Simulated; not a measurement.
# K3ScSi: one candidate of a structure search, part 2 of 3

The task: take a trial cell of K3ScSi to zero force and stress.

DFT PBE, scalar-relativistic, plane waves, PAW.

### Step 4. Spin check on a coarse mesh

The input, input.yaml:

```yaml
crystal:
  lattice:
    - [6.5992191375, 0.0, 0.0]
    - [0.0, 6.5992191375, 0.0]
    - [0.0, 0.0, 6.5992191375]
  atoms:
    - { symbol: K, position: [0.5, 0.0, 0.0] }
    - { symbol: K, position: [0.0, 0.5, 0.0] }
    - { symbol: K, position: [0.0, 0.0, 0.5] }
    - { symbol: Sc, position: [0.0, 0.0, 0.0], spin: 1.0 }
    - { symbol: Si, position: [0.5, 0.5, 0.5] }
basis:
  ecutwfc: 420
kpoints:
  mp_grid: { grid: [4, 4, 4] }
hamiltonian:
  xc: pbe
scf:
  occupations: { method: gaussian, width: 0.1 }
  lower_state_search: "off"
output:
  forces: true
  stress: true
  eigenvalues: true
  populations: true
magnetization:
  spin_polarized: true
```

Run with:

```console
$ dft run input.yaml --threads 1 --pin off --max-ram 2048MiB --backend cpu --events-out ev --progress --plain --runs-dir out
```

Log:

```text
[... 66 lines left out ...]
SCF 1 converged in 30 iterations: F = -7378.448559 eV  dr2 = 7.93e-9
SCF converged after 30 iterations
an eigenvalue changed by more than its tolerance at an iteration that met the thresholds in force, so the SCF went on 2 times, its first undamped step at iteration 28: the last check found none over its tolerance
Magnetization: 0.0016 μB (21.0008 up, 20.9992 down)
Absolute magnetization: 3.9462 μB (∫|ρ↑−ρ↓|, with the PAW one-centre terms)
Spin contamination: 1.4286 ħ² per cell (⟨S²⟩ above its minimum at these occupations)
Per-site moments (μB) at R_I (Å): [(0.034121365288141386, 1.3610889471093752), (0.03412136528814077, 1.3610889471093752), (0.034121365288140915, 1.3610889471093752), (1.1641455037477282, 1.3610889471093752), (-1.6321078788248895, 1.9248704485981947)]
Free energy (F): -7378.448559 eV
Harris-Foulkes:  -7378.448559 eV  (|F-HF|=6.90e-9)
Internal energy: -7378.376352 eV  (E = F + TS)
E sigma→0 (E₀):  -7378.412456 eV
Entropy (-TS):   -0.072207 eV (-14.441 meV/atom)
Fermi energy:    1.847587 eV
--- Per-component energies (eV) ---
  E_band       = -675.074969
  E_kinetic    = 1054.107781
  E_local      = -3889.852087  (includes V_loc(G=0)·N_el)
  E_nonlocal   = 153.747764
  E_hartree    = 1436.921650
  E_xc         = -556.915206
  E_vxc        = -659.635409  (∫ρ·V_xc dr)
  E_paw        = -3814.776868  (= ΣΔE_a)
  E_vpaw       = -207.289332  (= ΣTr[D̂ρ^β])
  E_aug_tail   = 0.000008  (compensation charges beyond the density's cutoff)
  E_ewald      = -1761.609395
  E_smearing   = -0.072207  (= −TS)
  E_closure    = -0.000000  (closes the sum)
  Σ components = -7378.448559   (vs F -7378.448559, Δ=0.00e0)
--- Forces (eV/Å), atoms counted from 1 ---
  atom   1  K      0.00000000    -0.00000000     0.00000000
  atom   2  K      0.00000000     0.00000000     0.00000000
  atom   3  K      0.00000000     0.00000000     0.00000000
  atom   4  Sc    -0.00000000     0.00000000     0.00000000
  atom   5  Si     0.00000000    -0.00000000    -0.00000000
  max |Σ_I F_I| component: 2.95e-29 eV/Å
--- Stress (GPa, compression-positive) ---
        0.377860       0.000000       0.000000
       -0.000000       0.377860       0.000000
        0.000000       0.000000       0.377860
  P = ⅓ Tr σ = 0.3779 GPa (3.779 kbar)
--- Band table (eV; the first three rows and the last of 20) ---
  k-point 0 ↑: bands = ["-48.6638", "-29.8337", "-29.8292", "-29.8292", "-27.3616", "-27.3616", "-27.3616", "-13.4436", "-13.4436", "-13.4436", "-13.2797", "-13.2797", "-13.2797", "-13.2761", "-13.2761", "-13.2761", "-3.4133", "-0.5748", "1.7665", "1.7665", "1.7665", "2.0862", "2.0862", "2.4635", "2.4635", "2.4635", "3.8821"]
  k-point 1 ↑: bands = ["-48.6638", "-29.8334", "-29.8303", "-29.8292", "-27.3616", "-27.3616", "-27.3602", "-13.4481", "-13.4425", "-13.4425", "-13.2824", "-13.2800", "-13.2800", "-13.2771", "-13.2771", "-13.2764", "-3.3910", "-0.4734", "1.7706", "1.7706", "1.7770", "1.8957", "2.1121", "2.5273", "2.6224", "2.6224", "3.0229"]
  k-point 2 ↑: bands = ["-48.6638", "-29.8322", "-29.8322", "-29.8292", "-27.3616", "-27.3616", "-27.3589", "-13.4526", "-13.4413", "-13.4413", "-13.2850", "-13.2806", "-13.2806", "-13.2779", "-13.2779", "-13.2766", "-3.3684", "-0.3691", "1.7749", "1.7749", "1.7877", "1.8478", "2.1379", "2.4747", "2.5943", "2.9913", "2.9913"]
  k-point 9 ↓: bands = ["-47.7419", "-29.8145", "-29.8145", "-29.8145", "-26.4263", "-26.4263", "-26.4263", "-13.4761", "-13.4051", "-13.4051", "-13.2817", "-13.2817", "-13.2817", "-13.2400", "-13.2400", "-13.2400", "-4.6915", "1.2016", "1.2016", "1.2016", "1.4454", "2.3301", "2.3301", "2.3301", "3.2088", "3.2088", "3.2632"]
--- Löwdin populations: 5 sites ---
  site symbol       q [e]    m [muB]
     0      K      8.6043     0.0929
     1      K      8.6043     0.0929
     2      K      8.6043     0.0929
     3     Sc     11.0908     1.5918
     4     Si      4.7320    -2.0264
  spilling = 0.008673 (of n_electrons = 42.000000)
```

It took 28 s on 1 thread of Arm Neoverse V1, shared host; peak memory 0.55 GiB.

Site by site:

```tsv
atom	moment in the atom's sphere (μB)	Löwdin electrons
K1	0.03	8.60
K2	0.03	8.60
K3	0.03	8.60
Sc4	1.16	11.09
Si5	-1.63	4.73
```

The Löwdin counts miss 0.36 of the 42 electrons, which the atomic orbitals do not span, so they are no charges.

The same cell is solved with trial moments on Sc. The largest site moment that stays is 1.63 μB and the cell's total 0.00 μB. The workflow keeps spin only above 0.25 μB on a site, so spin is kept from here on.

### Step 5. Full relaxation

The end of the coarse run is made exact in the group found at a tolerance of 0.06 Å and reduced to its primitive cell.

The input, input.yaml:

```yaml
crystal:
  lattice:
    - [6.5992191375, 0.0, 0.0]
    - [0.0, 6.5992191375, 0.0]
    - [0.0, 0.0, 6.5992191375]
  atoms:
    - { symbol: K, position: [0.5, 0.0, 0.0] }
    - { symbol: K, position: [0.0, 0.5, 0.0] }
    - { symbol: K, position: [0.0, 0.0, 0.5] }
    - { symbol: Sc, position: [0.0, 0.0, 0.0], spin: 1.28 }
    - { symbol: Si, position: [0.5, 0.5, 0.5], spin: -1.8 }
basis:
  ecutwfc: 420
kpoints:
  mp_grid: { grid: [6, 6, 6] }
hamiltonian:
  xc: pbe
scf:
  occupations: { method: gaussian, width: 0.1 }
output:
  forces: true
  stress: true
  eigenvalues: true
  populations: true
magnetization:
  spin_polarized: true
relax:
  adjacent_minimum: "off"
  f_tol: 0.01
  max_steps: 80
  cell: { stress_tol: 0.05 }
```

Run with:

```console
$ dft run input.yaml --threads 1 --pin off --max-ram 2048MiB --backend cpu --events-out ev --progress --plain --runs-dir out
```

Log:

```text
Warning: where an SCF of this run starts from atoms to list the orders of its open shells, Sc (site 3, from 0) starts with 1.00 μB on its 3d shell, in the place of the 1.28 μB that the deck gives it: its open shells can hold no more by Hund's first rule. To start from spheres of the given moment, type scf.initial_density.shell_occupations: []
Warning: RAYON_NUM_THREADS=1 ignored (pool sized by the plan → 1); use --threads N
[... 10 set-up lines as earlier in the session ...]
Crystal: 5 atoms, lattice volume = 287.394 Å³
Basis set: ecut = 420 eV, 5575 PW (Γ), exchange–correlation on 90×90×90 points (8 copies of the dense FFT grid, shifted against one another)
Bands: 28, of which v1, the nominal top of the filled ones, is band 21 counted from 1 (20 counted from 0)
[... 1 set-up line as earlier in the session ...]
Space group: Pm-3m (ITA 221), of the structure as read, at distance tolerance 6.6e-5 Å
Magnetic group: BNS 221.92 (UNI 1594), of the structure as read, at distance tolerance 6.6e-5 Å
k-points: 20 of 216
[... 7 set-up lines as earlier in the session ...]
Initial density: superposition of atomic densities (chi_scale 0.1, normalization cell, long waves kept (reshape's long-wave potential 0.03 eV rms))
Starting moments: Σ|m| = 3.08 μB on 2 of 5 sites
[... 2 set-up lines as earlier in the session ...]
SCF iter   1: F=—  HF=-7378.172381 eV  |F-HF|=—  |Δ(HF+E_count)|=         —  Δρ=1.48e-2 (↑1.48e-2 ↓7.04e-3)  dr2=4.16e0  dr2_m=7.59e-2  M=0.001 μB ∫|m|=3.487 μB  β_m=0.30  ethr=3.10e-3  ⟨swp⟩=6.5  Hψ=5454  notcnv=0
Mixer restart at iter 1: flushing history
preconditioner: auto → Kerker (q_TF=auto, 1.980 Å⁻¹)  [metal: Δε(μ)=0.001 eV  Ē_g=2.308 eV  σ=0.100 eV  W_gap=0.01  n_scr=32 (ndim 8)  ℏωp=6.9 eV  f_vac=0.000  D(μ)=16.56/eV (n_scr^D=170)]
spin=Collinear: Kerker preconditioning applied to the charge; magnetization (m = ρ↑ − ρ↓) channel mixes plain (no charge-response kernel on spin).
SCF iter   2: F=—  HF=-7378.394926 eV  |F-HF|=—  |Δ(HF+E_count)|=   2.23e-1  Δρ=8.59e-3 (↑8.59e-3 ↓3.53e-3)  dr2=1.66e0  dr2_m=3.28e-2  M=0.029 μB ∫|m|=3.648 μB  β_m=0.49  ethr=3.10e-3  ⟨swp⟩=2.7  Hψ=1852  notcnv=0  defer=5
SCF iter   3: F=—  HF=-7378.360543 eV  |F-HF|=—  |Δ(HF+E_count)|=   3.44e-2  Δρ=2.62e-3 (↑2.62e-3 ↓1.65e-3)  dr2=1.26e-1  dr2_m=3.55e-3  M=0.016 μB ∫|m|=3.845 μB  β_m=0.69  ethr=3.10e-3  ⟨swp⟩=3.0  Hψ=2051  notcnv=0  defer=8
SCF iter   4: F=—  HF=-7378.394174 eV  |F-HF|=—  |Δ(HF+E_count)|=         —  Δρ=2.83e-3 (↑2.83e-3 ↓1.08e-3)  dr2=6.64e-2  dr2_m=4.77e-3  M=0.000 μB ∫|m|=3.878 μB  β_m=0.69  ethr=2.99e-4  ⟨swp⟩=2.1  Hψ=1767  notcnv=0  defer=24
Mixer restart at iter 4: flushing history
SCF iter   5: F=—  HF=-7378.420448 eV  |F-HF|=—  |Δ(HF+E_count)|=   2.63e-2  Δρ=2.38e-3 (↑2.38e-3 ↓6.48e-4)  dr2=1.70e-2  dr2_m=3.70e-3  M=0.000 μB ∫|m|=3.924 μB  β_m=0.85  ethr=1.58e-4  ⟨swp⟩=2.1  Hψ=2041  notcnv=0  defer=24
SCF iter   6: F=—  HF=-7378.435330 eV  |F-HF|=—  |Δ(HF+E_count)|=   1.49e-2  Δρ=2.38e-3 (↑2.38e-3 ↓3.14e-4)  dr2=9.71e-3  dr2_m=3.64e-3  M=0.001 μB ∫|m|=3.945 μB  β_m=0.64  ethr=4.06e-5  ⟨swp⟩=2.0  Hψ=2129  notcnv=0  defer=24
SCF iter   7: F=—  HF=-7378.448930 eV  |F-HF|=—  |Δ(HF+E_count)|=   1.36e-2  Δρ=1.33e-3 (↑1.33e-3 ↓2.09e-4)  dr2=5.91e-3  dr2_m=1.07e-3  M=0.001 μB ∫|m|=3.963 μB  β_m=0.96  ethr=2.31e-5  ⟨swp⟩=2.0  Hψ=1992  notcnv=0  defer=26
SCF iter   8: F=—  HF=-7378.452140 eV  |F-HF|=—  |Δ(HF+E_count)|=   3.21e-3  Δρ=6.07e-4 (↑6.07e-4 ↓1.24e-4)  dr2=2.00e-3  dr2_m=2.52e-4  M=0.001 μB ∫|m|=3.945 μB  β_m=0.98  ethr=1.41e-5  ⟨swp⟩=2.0  Hψ=2177  notcnv=0  defer=31
SCF iter   9: F=—  HF=-7378.452546 eV  |F-HF|=—  |Δ(HF+E_count)|=   4.06e-4  Δρ=3.92e-4 (↑3.92e-4 ↓4.81e-5)  dr2=1.47e-4  dr2_m=1.05e-4  M=0.001 μB ∫|m|=3.949 μB  β_m=0.99  ethr=4.77e-6  ⟨swp⟩=2.0  Hψ=1568  notcnv=0  defer=29
SCF iter  10: F=—  HF=-7378.452863 eV  |F-HF|=—  |Δ(HF+E_count)|=   3.16e-4  Δρ=1.73e-4 (↑1.73e-4 ↓3.15e-5)  dr2=1.32e-4  dr2_m=1.81e-5  M=0.001 μB ∫|m|=3.946 μB  β_m=1.00  ethr=3.50e-7  ⟨swp⟩=2.2  Hψ=2030  notcnv=0  defer=26
SCF iter  11: F=—  HF=-7378.452902 eV  |F-HF|=—  |Δ(HF+E_count)|=   3.92e-5  Δρ=3.75e-5 (↑3.75e-5 ↓1.20e-5)  dr2=4.42e-6  dr2_m=9.30e-7  M=0.001 μB ∫|m|=3.942 μB  β_m=1.00  ethr=3.14e-7  ⟨swp⟩=2.0  Hψ=1553  notcnv=0  defer=28
SCF iter  12: F=—  HF=-7378.452913 eV  |F-HF|=—  |Δ(HF+E_count)|=   1.07e-5  Δρ=6.69e-6 (↑6.69e-6 ↓4.02e-6)  dr2=7.16e-7  dr2_m=1.91e-8  M=0.001 μB ∫|m|=3.941 μB  β_m=1.00  ethr=1.05e-8  ⟨swp⟩=2.0  Hψ=2000  notcnv=0  defer=28
SCF iter  13: F=—  HF=-7378.452913 eV  |F-HF|=—  |Δ(HF+E_count)|=   9.42e-7  Δρ=9.83e-6 (↑9.83e-6 ↓1.85e-6)  dr2=1.48e-7  dr2_m=6.34e-8  M=0.001 μB ∫|m|=3.941 μB  β_m=1.00  ethr=1.70e-9  ⟨swp⟩=2.0  Hψ=1343  notcnv=0  defer=28
SCF iter  14: F=—  HF=-7378.452914 eV  |F-HF|=—  |Δ(HF+E_count)|=   3.24e-7  Δρ=1.09e-6 (↑1.09e-6 ↓3.86e-7)  dr2=1.65e-8  dr2_m=8.04e-10  M=0.001 μB ∫|m|=3.941 μB  β_m=1.00  ethr=3.53e-10  ⟨swp⟩=2.2  Hψ=2015  notcnv=0  defer=28
SCF iter  15: F=-7378.452914 eV  HF=-7378.452914 eV  |F-HF|=2.44e-9  |Δ(HF+E_count)|=   9.73e-9  Δρ=5.50e-7 (↑5.50e-7 ↓1.65e-7)  dr2=4.48e-9  dr2_m=1.62e-10  M=0.001 μB ∫|m|=3.941 μB  ethr=3.93e-11  ⟨swp⟩=4.8  Hψ=3464  notcnv=0
SCF 1 converged in 15 iterations: F = -7378.452914 eV  dr2 = 4.48e-9
relax step   1: F+E_penalty+E_count = -7378.45291382 eV  Δ(F+E_penalty+E_count) = +0.000e0 eV  max|allowed force component| = 7.820e-29 eV/Å  Δτ_max = 0.0000 Å  P = +0.393 GPa  Ω = 287.394 Å³  (15 SCF iters, dr2 threshold 1.00e-7 eV, accepted)
[... 16 lines left out ...]
relax step   2: F+E_penalty+E_count = -7378.46066789 eV  Δ(F+E_penalty+E_count) = -7.754e-3 eV  max|allowed force component| = 3.339e-30 eV/Å  Δτ_max = 0.0000 Å  P = +0.347 GPa  Ω = 290.794 Å³  energy of the carried Pulay correction = -9.115e-5 eV  (7 SCF iters, dr2 threshold 3.85e-7 eV, accepted)
[... 15 lines left out ...]
relax step   3: F+E_penalty+E_count = -7378.49233637 eV  Δ(F+E_penalty+E_count) = -3.167e-2 eV  max|allowed force component| = 7.576e-30 eV/Å  Δτ_max = 0.0000 Å  P = +0.031 GPa  Ω = 319.639 Å³  energy of the carried Pulay correction = -8.235e-4 eV  (9 SCF iters, dr2 threshold 3.01e-7 eV, accepted)
[... 16 lines left out ...]
relax step   4: F+E_penalty+E_count = -7378.49259946 eV  Δ(F+E_penalty+E_count) = -2.631e-4 eV  max|allowed force component| = 7.596e-30 eV/Å  Δτ_max = 0.0000 Å  P = +0.003 GPa  Ω = 322.825 Å³  energy of the carried Pulay correction = -9.002e-4 eV  (10 SCF iters, accepted)
[... 15 lines left out ...]
relax step   5: F+E_penalty+E_count = -7378.49356476 eV  Δ(F+E_penalty+E_count) = -9.653e-4 eV  max|allowed force component| = 4.122e-30 eV/Å  Δτ_max = 0.0000 Å  P = +0.004 GPa  Ω = 322.825 Å³  stress off target by 3.74e-3 GPa  SCF on the basis re-selected at this cell (its energy is not comparable with the rows above)  (8 SCF iters)
basis re-selected at this cell: Δ(F+E_penalty+E_count) = -9.653e-4 eV, ΔP = +0.001 GPa vs the last step (what re-selecting the basis moved, of the pressure what is left beyond the Pulay correction that the steps carried, after the strain that the cell walked since its last selection, with what the two solves' SCF thresholds leave and, on support functions, any second-order correction that the steps lacked; it is no measure of the basis error at this ecutwfc). The dense FFT grid was sized anew with the basis: this SCF ran on 48×48×48 points, the steps before it on 45×45×45, so part of this shift can come from that change (see relax.cell in the input reference). This SCF's stress stands 3.74e-3 GPa from its target on what of the cell is left free (relax.cell.stress_tol is 5.00e-2 GPa) and its largest allowed force component is 4.12e-30 eV/Å (relax.f_tol is 1.00e-2 eV/Å): within both
SCF converged after 8 iterations
Magnetization: 0.0001 μB (21.0000 up, 21.0000 down)
Absolute magnetization: 4.2067 μB (∫|ρ↑−ρ↓|, with the PAW one-centre terms)
Spin contamination: 1.4462 ħ² per cell (⟨S²⟩ above its minimum at these occupations)
Per-site moments (μB) at R_I (Å): [(0.042901446618868, 1.4148693840887088), (0.04290144661886874, 1.4148693840887088), (0.04290144661886902, 1.4148693840887088), (1.188920534513883, 1.4148693840887088), (-1.7921343754671168, 2.0009274719647197)]
Free energy (F): -7378.493565 eV
Harris-Foulkes:  -7378.493565 eV  (|F-HF|=9.09e-13)
Internal energy: -7378.408548 eV  (E = F + TS)
E sigma→0 (E₀):  -7378.451056 eV
Entropy (-TS):   -0.085017 eV (-17.003 meV/atom)
Fermi energy:    1.356004 eV
--- Per-component energies (eV) ---
  E_band       = -698.522447
  E_kinetic    = 1052.201442
  E_local      = -3998.609508  (includes V_loc(G=0)·N_el)
  E_nonlocal   = 153.161509
  E_hartree    = 1479.966943
  E_xc         = -556.046061
  E_vxc        = -658.443799  (∫ρ·V_xc dr)
  E_paw        = -3814.433818  (= ΣΔE_a)
  E_vpaw       = -206.766103  (= ΣTr[D̂ρ^β])
  E_aug_tail   = 0.000009  (compensation charges beyond the density's cutoff)
  E_ewald      = -1694.649063
  E_smearing   = -0.085017  (= −TS)
  E_closure    = 0.000000  (closes the sum)
  Σ components = -7378.493565   (vs F -7378.493565, Δ=0.00e0)
--- Forces (eV/Å), atoms counted from 1 ---
  atom   1  K     -0.00000000     0.00000000     0.00000000
  atom   2  K     -0.00000000     0.00000000    -0.00000000
  atom   3  K     -0.00000000     0.00000000    -0.00000000
  atom   4  Sc    -0.00000000     0.00000000    -0.00000000
  atom   5  Si     0.00000000     0.00000000    -0.00000000
  max |Σ_I F_I| component: 6.77e-30 eV/Å
--- Stress (GPa, compression-positive) ---
        0.003740      -0.000000       0.000000
       -0.000000       0.003740      -0.000000
        0.000000      -0.000000       0.003740
  P = ⅓ Tr σ = 0.0037 GPa (0.037 kbar)
--- Band table (eV; the first three rows and the last of 40) ---
  k-point 0 ↑: bands = ["-49.3026", "-30.4033", "-30.4007", "-30.4007", "-27.9831", "-27.9831", "-27.9831", "-13.9729", "-13.9729", "-13.9729", "-13.8588", "-13.8588", "-13.8588", "-13.8566", "-13.8566", "-13.8566", "-3.8210", "-1.0826", "1.3097", "1.3097", "1.3097", "1.5453", "1.5453", "1.9743", "1.9743", "1.9743", "3.2124", "3.3148"]
[... 3 lines left out ...]
--- Relaxed structure (4 steps of the walk, 4 accepted, 1 SCFs on fresh bases) ---
  F+E_penalty+E_count = -7378.49356476 eV   max|allowed force component| = 4.122e-30 eV/Å   (the final SCF, on the basis selected at the relaxed cell)
  cell:  # Å, volume = 322.8250 Å³
    - [6.859972771339193, -7.874244824708229e-34, 3.9802552184002877e-33]
    - [-8.997703958934118e-34, 6.859972771339193, 5.456801509097168e-34]
    - [-3.209883240645393e-34, 5.456801509097168e-34, 6.859972771339193]
  atoms:
    - { symbol: K, position: [0.5, -1.1916885582755816e-35, -2.1888157188192407e-36] }
    - { symbol: K, position: [1.0700876847243239e-35, 0.5, -1.5808113523600234e-36] }
    - { symbol: K, position: [1.313289431192391e-35, 8.512061140228114e-37, 0.5] }
    - { symbol: Sc, position: [-1.1576403137029594e-34, 9.363267244489677e-36, -5.228837551529061e-36] }
    - { symbol: Si, position: [0.5, 0.5, 0.5] }
--- Löwdin populations: 5 sites ---
  site symbol       q [e]    m [muB]
     0      K      8.6453     0.1484
     1      K      8.6453     0.1484
     2      K      8.6453     0.1484
     3     Sc     11.0194     1.5467
     4     Si      4.6799    -2.1702
  spilling = 0.008687 (of n_electrons = 42.000000)
```

It took 2 min on 1 thread of Arm Neoverse V1, shared host; peak memory 0.7 GiB.

Step by step:

```
step  energy from step 1 (eV/cell)  largest force component (eV/Å)  pressure (GPa)  volume (Å³)
   1                        0.0000                          0.0000            0.39       287.39
   2                       -0.0078                          0.0000            0.35       290.79
   3                       -0.0394                          0.0000            0.03       319.64
   4                       -0.0397                          0.0000            0.00       322.83
   5                       -0.0407                          0.0000            0.00       322.83
```

Step 1 is the start. Step 5 repeats the geometry before it on a plane-wave basis chosen anew for that cell, so its energy need not be comparable with the rows above.

|  | before | after | change |
| --- | --- | --- | --- |
| a (Å) | 6.599 | 6.860 | +4.0 % |
| b (Å) | 6.599 | 6.860 | +4.0 % |
| c (Å) | 6.599 | 6.860 | +4.0 % |
| volume (Å³/atom) | 57.48 | 64.57 | +12.3 % |
| shortest distance (Å) | 3.300 | 3.430 | +4.0 % |
| space group (0.01 Å) | Pm-3m | Pm-3m | same |

The run keeps the 48 symmetry operations of the start, so it could not have lowered the symmetry.

Site by site:

```tsv
atom	moment in the atom's sphere (μB)	Löwdin electrons
K1	0.04	8.65
K2	0.04	8.65
K3	0.04	8.65
Sc4	1.19	11.02
Si5	-1.79	4.68
```

The Löwdin counts miss 0.36 of the 42 electrons, which the atomic orbitals do not span, so they are no charges.

(Part 2 of 3 ends here.)
